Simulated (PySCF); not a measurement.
# C3H3I: NMR shieldings, spin-spin couplings, relativistic core levels, part 2 of 2

PySCF 2.14.0. Atoms count from 0.

## 8. NMR shieldings: PBE0/pcJ-1 I:dyall-v2z, spin-free

What the job is given:

```
{"job": {"kind": "hnmr", "xc": "PBE0", "basis": {"default": "pcJ-1", "I": "dyall-v2z"}, "rel": "sf"}, "charge": 0, "multiplicity": 1}
C      1.618319     0.622828     0.383245
C      0.546805     0.110532     0.144999
C     -0.721900    -0.509740    -0.128267
I     -2.183158     0.877444    -0.952420
H      2.567306     1.080291     0.593552
H     -1.190559    -0.907251     0.781501
H     -0.638676    -1.309484    -0.875723
```

Method: PBE0/pcJ-1 I:dyall-v2z GIAO NMR shielding, spin-free X2C, Gaussian nuclei, gas phase.

The log of the run:

```text
spin-free SCF
coarse grid: 30984 points
cycle   1  E = -7231.2635453209  dE =  5.264e-02  |g| = 3.750e-01  |ddm| = 2.534e+00
cycle   2  E = -7231.2593574700  dE =  4.188e-03  |g| = 3.481e-01  |ddm| = 7.390e-01
cycle   3  E = -7231.2823240301  dE = -2.297e-02  |g| = 1.570e-01  |ddm| = 3.903e-01
cycle   4  E = -7231.2872569649  dE = -4.933e-03  |g| = 7.559e-02  |ddm| = 1.463e-01
cycle   5  E = -7231.2885908590  dE = -1.334e-03  |g| = 1.088e-02  |ddm| = 5.040e-02
cycle   6  E = -7231.2886150584  dE = -2.420e-05  |g| = 3.432e-03  |ddm| = 1.112e-02
cycle   7  E = -7231.2886183132  dE = -3.255e-06  |g| = 7.337e-04  |ddm| = 4.819e-03
final grid: 63784 points
cycle   8  E = -7231.2893542421  dE = -3.741e-06  |g| = 3.540e-03  |ddm| = 2.184e-03
cycle   9  E = -7231.2893540878  dE =  1.543e-07  |g| = 1.355e-03  |ddm| = 2.437e-03
cycle  10  E = -7231.2893541123  dE = -2.447e-08  |g| = 1.256e-03  |ddm| = 2.560e-03
cycle  11  E = -7231.2893544245  dE = -3.122e-07  |g| = 1.944e-04  |ddm| = 1.218e-03
cycle  12  E = -7231.2893544325  dE = -8.014e-09  |g| = 4.277e-05  |ddm| = 1.357e-04
converged SCF energy = -7231.2893544325
check of the scalar solution
cycle   1  E = -7231.2893544326  dE = -7.231e+03  |FDS-SDF| = 4.277e-05
cycle   2  E = -7231.2893544317  dE =  8.804e-10  |FDS-SDF| = 7.434e-05
converged, E = -7231.2893544317

Field gradients (au) and densities at the nuclei (bohr^-3)
atom        Vxx        Vyy        Vzz        centre      nuclear mean
  0 C      0.0836     0.1459    -0.2294        126.012        126.010
  1 C      0.1019     0.1172    -0.2191        126.026        126.024
  2 C     -0.0828    -0.2428     0.3256        125.743        125.741
  3 I     -6.4895    -6.6278    13.1173     245863.792     238057.671
  4 H     -0.1661    -0.1681     0.3341          0.450          0.450
  5 H     -0.1352    -0.1449     0.2801          0.467          0.467
  6 H     -0.1353    -0.1449     0.2802          0.467          0.467
without picture change
  3 I                           14.2959                    537991.783

Core orbital energies (eV)
atom   shell        mean    spread
  3 I  1s       -33020.588   0.000
  3 I  2s        -5126.521   0.000
  3 I  3s        -1045.219   0.000
  3 I  4s         -187.580   0.000
  3 I  5s          -19.433   0.000
  3 I  2p        -4603.066   0.059
  3 I  3p         -874.080   0.171
  3 I  4p         -133.201   0.426
  3 I  3d         -616.155   0.163
  3 I  4d          -52.901   0.511

Shielding tensors (ppm)
atom      isotropic    diamagn.    paramagn.     s11        s22        s33       span
  0 C       101.24      261.33     -160.09      37.02      39.00     227.70     190.68
  1 C        99.97      253.55     -153.58      -8.81       8.63     300.09     308.90
  2 C       170.76      245.98      -75.21     149.47     179.68     183.14      33.67
  3 I      3414.95     5558.24    -2143.29    1932.28    2690.55    5622.01    3689.73
  4 H        28.79       30.92       -2.13      24.03      24.09      38.25      14.21
  5 H        27.98       27.71        0.27      19.70      27.22      37.03      17.33
  6 H        27.99       27.71        0.28      19.70      27.22      37.04      17.34
```

Run time: 35 s. Hardware: 1 thread of Arm Neoverse V1, shared host; peak memory 0.98 GiB.

## 9. Spin-spin couplings: PBE0/pcJ-1 I:dyall-v2z, spin-free

Settings changed since step 8:

```diff
@@ -1,2 +1,2 @@
-{"job": {"kind": "hnmr", "xc": "PBE0", "basis": {"default": "pcJ-1", "I": "dyall-v2z"}, "rel": "sf"}, "charge": 0, "multiplicity": 1}
+{"job": {"kind": "hj", "xc": "PBE0", "basis": {"default": "pcJ-1", "I": "dyall-v2z"}, "rel": "sf", "atoms": [3]}, "charge": 0, "multiplicity": 1}
 C      1.618319     0.622828     0.383245
```

With the program's defaults for keys left out, this is: PBE0/pcJ-1 I:dyall-v2z indirect spin-spin coupling, X2C without spin-orbit coupling, Gaussian nuclei, gas phase.

The log of the run:

```text
spin-free SCF
coarse grid: 30984 points
cycle   1  E = -7231.2635453209  dE =  5.264e-02  |g| = 3.750e-01  |ddm| = 2.534e+00
cycle   2  E = -7231.2593574700  dE =  4.188e-03  |g| = 3.481e-01  |ddm| = 7.390e-01
cycle   3  E = -7231.2823240301  dE = -2.297e-02  |g| = 1.570e-01  |ddm| = 3.903e-01
cycle   4  E = -7231.2872569649  dE = -4.933e-03  |g| = 7.559e-02  |ddm| = 1.463e-01
cycle   5  E = -7231.2885908590  dE = -1.334e-03  |g| = 1.088e-02  |ddm| = 5.040e-02
cycle   6  E = -7231.2886150584  dE = -2.420e-05  |g| = 3.432e-03  |ddm| = 1.112e-02
cycle   7  E = -7231.2886183132  dE = -3.255e-06  |g| = 7.337e-04  |ddm| = 4.819e-03
final grid: 63784 points
cycle   8  E = -7231.2893542421  dE = -3.741e-06  |g| = 3.540e-03  |ddm| = 2.184e-03
cycle   9  E = -7231.2893540878  dE =  1.543e-07  |g| = 1.355e-03  |ddm| = 2.437e-03
cycle  10  E = -7231.2893541123  dE = -2.447e-08  |g| = 1.256e-03  |ddm| = 2.560e-03
cycle  11  E = -7231.2893544245  dE = -3.122e-07  |g| = 1.944e-04  |ddm| = 1.218e-03
cycle  12  E = -7231.2893544325  dE = -8.014e-09  |g| = 4.277e-05  |ddm| = 1.357e-04
converged SCF energy = -7231.2893544325
two-component SCF
cycle   1  E = -7231.2893544325  dE = -7.231e+03  |FDS-SDF| = 4.277e-05
cycle   2  E = -7231.2893544316  dE =  9.068e-10  |FDS-SDF| = 7.434e-05
converged, E = -7231.2893544316

Indirect spin-spin couplings
  i        j     bonds      J/Hz   K/1e19 T2/J   anisotropy/Hz
  3 127I    0  13C    3        5.08        8.34        38.3
  3 127I    1  13C    2        3.64        5.98        45.5
  3 127I    2  13C    1     -108.10     -177.61       126.2
  3 127I    4   1H    4        0.12        0.05       -18.7
  3 127I    5   1H    2       32.63       13.48       -45.7
  3 127I    6   1H    2       32.68       13.51       -45.6
```

Wall time 86 s (1 thread of Arm Neoverse V1, shared host); peak memory 0.85 GiB.

## 10. NMR shieldings: PBE0/pcJ-1 I:dyall-v2z (no two-electron spin-orbit screening), spin–orbit

What the job is given:

```
{"job": {"kind": "hnmr", "xc": "PBE0", "basis": {"default": "pcJ-1", "I": "dyall-v2z"}, "rel": "so", "snso": false}, "charge": 0, "multiplicity": 1}
C      1.618319     0.622828     0.383245
C      0.546805     0.110532     0.144999
C     -0.721900    -0.509740    -0.128267
I     -2.183158     0.877444    -0.952420
H      2.567306     1.080291     0.593552
H     -1.190559    -0.907251     0.781501
H     -0.638676    -1.309484    -0.875723
```

Level: PBE0/pcJ-1 I:dyall-v2z GIAO NMR shielding, X2C with spin-orbit coupling, one-electron part alone, Gaussian nuclei, gas phase.

The log of the run:

```text
spin-free SCF
coarse grid: 30984 points
cycle   1  E = -7231.2635453209  dE =  5.264e-02  |g| = 3.750e-01  |ddm| = 2.534e+00
cycle   2  E = -7231.2593574700  dE =  4.188e-03  |g| = 3.481e-01  |ddm| = 7.390e-01
cycle   3  E = -7231.2823240301  dE = -2.297e-02  |g| = 1.570e-01  |ddm| = 3.903e-01
cycle   4  E = -7231.2872569649  dE = -4.933e-03  |g| = 7.559e-02  |ddm| = 1.463e-01
cycle   5  E = -7231.2885908590  dE = -1.334e-03  |g| = 1.088e-02  |ddm| = 5.040e-02
cycle   6  E = -7231.2886150584  dE = -2.420e-05  |g| = 3.432e-03  |ddm| = 1.112e-02
cycle   7  E = -7231.2886183132  dE = -3.255e-06  |g| = 7.337e-04  |ddm| = 4.819e-03
final grid: 63784 points
cycle   8  E = -7231.2893542421  dE = -3.741e-06  |g| = 3.540e-03  |ddm| = 2.184e-03
cycle   9  E = -7231.2893540878  dE =  1.543e-07  |g| = 1.355e-03  |ddm| = 2.437e-03
cycle  10  E = -7231.2893541123  dE = -2.447e-08  |g| = 1.256e-03  |ddm| = 2.560e-03
cycle  11  E = -7231.2893544245  dE = -3.122e-07  |g| = 1.944e-04  |ddm| = 1.218e-03
cycle  12  E = -7231.2893544325  dE = -8.014e-09  |g| = 4.277e-05  |ddm| = 1.357e-04
converged SCF energy = -7231.2893544325
two-component SCF
cycle   1  E = -7230.2787155065  dE = -7.230e+03  |FDS-SDF| = 1.265e+02
cycle   2  E = -7232.6313129715  dE = -2.353e+00  |FDS-SDF| = 4.169e-01
cycle   3  E = -7232.6323843792  dE = -1.071e-03  |FDS-SDF| = 1.688e-02
cycle   4  E = -7232.6324828308  dE = -9.845e-05  |FDS-SDF| = 8.995e-03
cycle   5  E = -7232.6325002648  dE = -1.743e-05  |FDS-SDF| = 2.784e-03
cycle   6  E = -7232.6325096928  dE = -9.428e-06  |FDS-SDF| = 1.128e-03
cycle   7  E = -7232.6325107234  dE = -1.031e-06  |FDS-SDF| = 4.338e-04
cycle   8  E = -7232.6325107953  dE = -7.196e-08  |FDS-SDF| = 1.022e-04
cycle   9  E = -7232.6325107980  dE = -2.624e-09  |FDS-SDF| = 3.999e-05
converged, E = -7232.6325107980

Field gradients (au) and densities at the nuclei (bohr^-3)
atom        Vxx        Vyy        Vzz        centre      nuclear mean
  0 C      0.0848     0.1437    -0.2285        126.011        126.009
  1 C      0.1027     0.1172    -0.2199        126.026        126.024
  2 C     -0.0790    -0.2381     0.3171        125.744        125.741
  3 I     -6.4170    -6.5514    12.9684     246067.588     238261.626
  4 H     -0.1662    -0.1680     0.3343          0.450          0.450
  5 H     -0.1354    -0.1449     0.2803          0.467          0.467
  6 H     -0.1354    -0.1450     0.2804          0.467          0.467
without picture change
  3 I                           14.0686                    537969.080

Core orbital energies (eV)
atom   shell        mean    spread
  3 I  1s       -33018.579   0.000
  3 I  2s        -5126.058   0.000
  3 I  3s        -1045.085   0.000
  3 I  4s         -187.543   0.000
  3 I  5s          -19.429   0.000
  3 I  2p1/2     -4814.263   0.000
  3 I  2p3/2     -4504.044   0.039
  3 I  3p1/2      -914.158   0.000
  3 I  3p3/2      -855.183   0.112
  3 I  4p1/2      -141.044   0.000
  3 I  4p3/2      -129.502   0.276
  3 I  3d3/2      -624.816   0.112
  3 I  3d5/2      -610.310   0.145
  3 I  4d3/2       -54.193   0.338
  3 I  4d5/2       -52.023   0.450

Shielding tensors (ppm)
atom      isotropic    diamagn.    paramagn.     s11        s22        s33       span
  0 C       104.01      260.41     -156.41      40.06      41.87     230.09     190.02
  1 C       101.46      252.63     -151.17      -4.70      11.36     297.71     302.41
  2 C       210.24      245.47      -35.23     175.47     212.79     242.44      66.97
  3 I      4833.10     5086.58     -253.48    3755.11    4432.84    6311.35    2556.24
  4 H        28.81       30.92       -2.11      24.02      24.22      38.20      14.18
  5 H        27.77       27.82       -0.05      19.01      27.27      37.01      18.00
  6 H        27.77       27.83       -0.06      19.00      27.28      37.03      18.03
```

Wall time 2.1 min (1 thread of Arm Neoverse V1, shared host); peak memory 1.2 GiB.

In short:

```csv
quantity,value
energy from spin-orbit coupling,-1.3432 Eh
```

## 11. Shieldings side by side

```csv
run,I3,C2,C0,C1,H6,H5,H4,time
"step 3, PBE0/pcJ-1 I:dyall-v2z, spin–orbit",4822.8,209.3,104.1,101.5,27.8,27.8,28.8,2.1 min
"step 6, PBE0/pcJ-1 I:dyall-v2z, non-relativistic",3529.9,174.0,101.9,100.4,28.0,28.0,28.8,31 s
"step 8, PBE0/pcJ-1 I:dyall-v2z, spin-free",3414.9,170.8,101.2,100.0,28.0,28.0,28.8,35 s
"step 10, PBE0/pcJ-1 I:dyall-v2z (no two-electron spin-orbit screening), spin–orbit (one-electron part alone)",4833.1,210.2,104.0,101.5,27.8,27.8,28.8,2.1 min
```

## 12. Summary of results

What follows sums up all 2 parts.

| quantity | value |
| --- | --- |
| point group | Cs |
| rotational constants (main isotopes) | 19.57, 1.70, 1.58 GHz |
| energy from spin-orbit coupling (step 3, PBE0/pcJ-1 I:dyall-v2z, spin–orbit) | -1.2355 Eh |
| shieldings (step 3, PBE0/pcJ-1 I:dyall-v2z, spin–orbit) | C0 104.1, C1 101.5, C2 209.3, I3 4822.8 ppm |
| energy from spin-orbit coupling (step 4, PBE0/pcJ-1 I:dyall-v2z, spin–orbit) | -1.2355 Eh |
| largest reduced coupling (step 4, PBE0/pcJ-1 I:dyall-v2z, spin–orbit) | I3–C2: J = -68.1 Hz, K = -112·10¹⁹ T²/J |
| I3 3d5/2 binding energy (step 5, PBE0/pcJ-1 I:dyall-v2z, spin–orbit) | 623.7 eV, 3d3/2 635.5 eV |
| I3 4d5/2 binding energy (step 5, PBE0/pcJ-1 I:dyall-v2z, spin–orbit) | 56.2 eV, 4d3/2 57.9 eV |
| energy from spin-orbit coupling (step 5, PBE0/pcJ-1 I:dyall-v2z, spin–orbit) | -1.2355 Eh |
| shieldings (step 6, PBE0/pcJ-1 I:dyall-v2z, non-relativistic) | C0 101.9, C1 100.4, C2 174.0, I3 3529.9 ppm |
| largest reduced coupling (step 7, PBE0/pcJ-1 I:dyall-v2z, non-relativistic) | I3–C2: J = -65.5 Hz, K = -108·10¹⁹ T²/J |
| shieldings (step 8, PBE0/pcJ-1 I:dyall-v2z, spin-free) | C0 101.2, C1 100.0, C2 170.8, I3 3414.9 ppm |
| largest reduced coupling (step 9, PBE0/pcJ-1 I:dyall-v2z, spin-free) | I3–C2: J = -108.1 Hz, K = -178·10¹⁹ T²/J |
| energy from spin-orbit coupling (step 10, PBE0/pcJ-1 I:dyall-v2z (no two-electron spin-orbit screening), spin–orbit (one-electron part alone)) | -1.3432 Eh |
| shieldings (step 10, PBE0/pcJ-1 I:dyall-v2z (no two-electron spin-orbit screening), spin–orbit (one-electron part alone)) | C0 104.0, C1 101.5, C2 210.2, I3 4833.1 ppm |

**Reading.** The optimisation took 6 steps and gained 0.075 eV; among the close pairs (by a distance rule), C0–H4 changed most, from 1.029 to 1.074 Å. In step 3, I3 has the widest tensor, 2593 ppm. Couplings to heavy atoms from non-relativistic runs lack large relativistic terms. I3 moves most between the runs, by 1418 ppm; the labels say what changes from run to run.
